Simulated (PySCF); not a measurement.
# InH3 (SMILES [H][In]([H])[H]): M06-2X/LANL2DZ (core potential)

What is the energy change on altering one bond length of InH3 at M06-2X/LANL2DZ (core potential)? Input form: a Python script.

The results are computed with PySCF 2.14.0.

6 further runs of the same task are left out: 6 set aside as unsound or not needed.

## (1) The system as given

InH3 has 4 atoms, charge 0, and is taken as a singlet. SMILES: `[H][In]([H])[H]`. Geometry: a GFN2-xTB relaxation, a rough one for these elements and not checked as a minimum.

Bond lengths: In1–H2 1.719 Å, In1–H3 1.719 Å, In1–H4 1.718 Å. Angles: H2–In1–H3 120.0°, H2–In1–H4 120.1°, H3–In1–H4 119.9°.

## (2) A single-point energy at M06-2X/LANL2DZ (core potential)

The input, job.py:

```python
from pyscf import gto, dft

mol = gto.M(
    atom='In 0.000640 -0.000740 -0.000540; H 1.718930 -0.027790 0.013510; H -0.834510 1.501400 -0.017780; H -0.885060 -1.472880 0.004810',
    charge=0,
    max_memory=1860,
    verbose=3,
    ecp={'In': 'lanl2dz'},
    spin=0,
    basis='lanl2dz',
)

mf = dft.RKS(mol)
mf.xc = 'm06-2x'
mf.grids.level = 5
mf.conv_tol = 1e-10
mf.kernel()
if not mf.converged:
    mf = mf.newton().run(mf.mo_coeff, mf.mo_occ)

energy = mf.e_tot
print('Final energy', energy)
```

On the command line:

```
$ OMP_NUM_THREADS=1 python job.py
```

Standard output:

```text
converged SCF energy = -3.59702266880577
Final energy -3.5970226688057747
```

Run time: 1.9 s. Hardware: 1 thread of Arm Neoverse V1, shared host; peak memory 0.16 GiB.

## (3) The distorted shape, same level

The input, input.xyz:

```xyz
4

In     0.167654    -0.301139     0.002908
H      1.885944    -0.328189     0.016958
H     -0.834510     1.501400    -0.017780
H     -0.718046    -1.773279     0.008258
```

The input, job.py:

```python
from pyscf import gto, dft

mol = gto.M(
    atom='input.xyz',
    spin=0,
    charge=0,
    verbose=3,
    max_memory=1860,
    basis='lanl2dz',
    ecp={'In': 'lanl2dz'},
)

mf = dft.RKS(mol, xc='m06-2x')
mf.conv_tol = 1e-10
mf.grids.level = 5
mf.kernel()
if not mf.converged:
    mf = mf.newton().run(mf.mo_coeff, mf.mo_occ)

etot = mf.e_tot
print('Final energy', etot)
```

On the command line:

```
$ OMP_NUM_THREADS=1 python job.py
```

Standard output:

```text
converged SCF energy = -3.58097520410197
Final energy -3.5809752041019656
```

It took 2 s on 1 thread of Arm Neoverse V1, shared host; peak memory 0.16 GiB.

## (4) Outcome

At M06-2X/LANL2DZ (core potential):

| quantity | value |
| --- | --- |
| first shape: total energy | -3.59702 Eh |
| first shape: dipole moment | 0.01 D |
| first shape: HOMO energy | -9.29 eV |
| first shape: LUMO energy | -1.34 eV |
| first shape: HOMO–LUMO gap | 7.96 eV |
| distorted shape: total energy | -3.58098 Eh |
| distorted shape: dipole moment | 0.68 D |
| distorted shape: HOMO energy | -8.65 eV |
| distorted shape: LUMO energy | -1.45 eV |
| distorted shape: HOMO–LUMO gap | 7.21 eV |
| energy change with the In1–H3 bond stretched from 1.719 to 2.063 Å | 0.437 eV |

What this shows: With the In1–H3 bond stretched from 1.719 to 2.063 Å the energy rises by 0.44 eV (42.1 kJ/mol). The first shape isn't relaxed at this level, so the change isn't measured from a minimum. Mulliken charges (distorted shape) run from -0.15 on H3 to +0.42 on In1; they depend strongly on the basis.
